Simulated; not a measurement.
What does this script print? It uses an electronic-structure code through its Python package.

Contents of `c3h5no.xyz`:
```text
10

N     1.97200    0.61560   -0.31040
C     1.04110    0.08140    0.40700
C    -0.20300   -0.52590   -0.16310
C    -1.42690    0.26040    0.20130
O    -2.33420    0.49520   -0.59120
H     1.75330    0.56920   -1.31310
H     1.15250    0.07270    1.50450
H    -0.31110   -1.53040    0.25690
H    -0.12920   -0.59810   -1.25190
H    -1.51450    0.55990    1.25990
```

`c3h5no.py`:
```python
"""X-H bond energies of C3H5NO without relaxation."""

import logging
import sys

import dft as az

logging.basicConfig(stream=sys.stdout, format="[%(levelname)s] %(message)s")
logger = logging.getLogger("dft_job")
logger.setLevel(logging.INFO)


def energy(molecule, charge=0, unpaired=0):
    calc = molecule.calculation().basis(gaussian="def2-SVPD").functional("r2SCAN", dispersion="d3bj")
    if charge:
        calc = calc.charge(charge)
    if unpaired:
        calc = calc.spin("collinear", total=unpaired)
    report = calc.run(threads=1, backend="cpu").report
    if report["published_state_doubts"]:
        print("  doubts:", report["published_state_doubts"])
    return report["free_energy_ev"]

def without(molecule, index):
    rest = az.Crystal.molecule()
    for i, site in enumerate(molecule.cartesian_sites):
        if i != index:
            rest = rest.atom(site.symbol, site.position_ang)
    return rest


def main() -> None:
    mol = az.Crystal.molecule_from_extxyz("c3h5no.xyz")

    whole = energy(mol, 0)
    hydrogen = energy(az.Crystal.molecule().atom("H", (0, 0, 0)), 0, 1)
    logger.info(f"E(molecule) = {whole:.5f} eV, E(H) = {hydrogen:.5f} eV")
    for index in [5, 6, 8]:
        radical = energy(without(mol, index), 0, 1)
        logger.info(f"H{index}: homolysis {23.060548 * (radical + hydrogen - whole):.1f} kcal/mol")
        anion = energy(without(mol, index), -1)
        logger.info(f"H{index}: loss of a proton {23.060548 * (anion - whole):.1f} kcal/mol")


if __name__ == "__main__":
    main()
```

```console
$ python c3h5no.py
DeckWarning: the engine holds no damping parameters fitted to this dispersion correction and functional, so the run takes those fitted to r2scan beside the three-body term, which d3bj leaves out (hamiltonian.dispersion, under Limitations)
[INFO] E(molecule) = -6719.92533 eV, E(H) = -13.58417 eV
[INFO] H5: homolysis 94.2 kcal/mol
[INFO] H5: loss of a proton 386.3 kcal/mol
[INFO] H6: homolysis 106.8 kcal/mol
[INFO] H6: loss of a proton 399.1 kcal/mol
[INFO] H8: homolysis 112.0 kcal/mol
[INFO] H8: loss of a proton 392.6 kcal/mol
```
(Warnings from the package without file and line.)

Caveats:
- Total energies depend on the basis set; only differences at equal settings carry meaning.
- The geometry is a force-field or estimated start, not a minimum of this method, and the basis set is short of its limit. All parts are taken at fixed geometry, without zero-point energy.
- A dispersion term here runs with damping parameters fitted for another variant or functional.
- Wall time of the script: 68 s on 1 thread of Arm Neoverse V2, on a shared host, peak memory 0.29 GiB.
